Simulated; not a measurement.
**InGaAs2: lattice vibrations and screening**

The task, for InGaAs2: find the equilibrium cell, relax to small forces and stress and get the zone-centre modes.

Method: DFT PBEsol, scalar-relativistic, plane waves, PAW.

### 1 The structure to begin with

The structure is tetragonal, space group P-4m2 (No. 115). Conventional cell: a = 4.133 Å, b = 4.133 Å, c = 5.845 Å, α = 90.00°, β = 90.00°, γ = 90.00°. Ga (site symmetry -4m2) is surrounded by 4 As at 2.53 Å. In (site symmetry -4m2) has 4 As at 2.53 Å as nearest neighbours. As (site symmetry 2mm) is surrounded by 2 Ga at 2.53 Å and 2 In at 2.53 Å.

As a file:

```
CELL_PARAMETERS angstrom
5.84485 0.00000 0.00000
0.00000 -5.84485 0.00000
0.00000 0.00000 -5.84485
ATOMIC_POSITIONS crystal
Ga 0.00000 0.50000 0.50000
Ga 0.50000 0.00000 0.50000
In 0.50000 0.50000 0.00000
In 0.00000 0.00000 0.00000
As 0.25000 0.25000 0.25000
As 0.75000 0.75000 0.25000
As 0.75000 0.25000 0.75000
As 0.25000 0.75000 0.75000
```

(A quick probe on a coarse mesh, which set the mesh and smearing, is not shown.)

### 3 Coarse relaxation

Input file input.yaml:

```yaml
crystal:
  lattice:
    - [5.84485, 0.0, 0.0]
    - [0.0, -5.84485, 0.0]
    - [0.0, 0.0, -5.84485]
  atoms:
    - { symbol: Ga, position: [0.0, 0.5, 0.5] }
    - { symbol: Ga, position: [0.5, 0.0, 0.5] }
    - { symbol: In, position: [0.5, 0.5, 0.0] }
    - { symbol: In, position: [0.0, 0.0, 0.0] }
    - { symbol: As, position: [0.25, 0.25, 0.25] }
    - { symbol: As, position: [0.75, 0.75, 0.25] }
    - { symbol: As, position: [0.75, 0.25, 0.75] }
    - { symbol: As, position: [0.25, 0.75, 0.75] }
basis:
  ecutwfc: 420
kpoints:
  mp_grid: { grid: [4, 4, 4] }
hamiltonian:
  xc: pbesol
scf:
  occupations: { method: gaussian, width: 0.1 }
output:
  forces: true
  stress: true
  eigenvalues: true
relax:
  adjacent_minimum: "off"
  f_tol: 0.05
  max_steps: 80
  cell: { stress_tol: 0.5 }
```

Command:

```
$ dft run input.yaml --threads 2 --pin off --max-ram 5120MiB --backend cpu --events-out ev --progress --plain --runs-dir out
```

The session goes on with these runs: full relaxation; a stricter relaxation; zone-centre modes.

What does the calculation give? Wanted: relaxed cell; volume; formation energy; optical modes at Γ.

**Answer**, as computed:

```
                                                               quantity                                                                      value
                                            relaxed cell (conventional)  a = 4.143 Å, b = 4.143 Å, c = 5.907 Å, α = 90.00°, β = 90.00°, γ = 90.00°
                                                   space group (0.01 Å)                                                            P-4m2 (No. 115)
                                                                 volume                                                              25.34 Å³/atom
formation energy (elements from runs with the same settings, not shown)                                                              -0.24 eV/atom
                                                     optical modes at Γ                                                             50 to 239 cm⁻¹
```

In words: The cell grew by 1.5 % in volume on relaxing. All optical modes at Γ are real, so no distortion that keeps the cell lowers the energy to second order; that says nothing of other wave vectors.

Wall-clock times: PBEsol single point (8 atoms), 20 s; PBEsol cell relaxation (3 runs, 8 atoms), 92 s to 3.6 min each; PBEsol phonon run, 47 min. They ran on 2 threads of Arm Neoverse N1. This isn't a like-for-like benchmark. The hosts were shared, so the times are rough. The program was a development build.
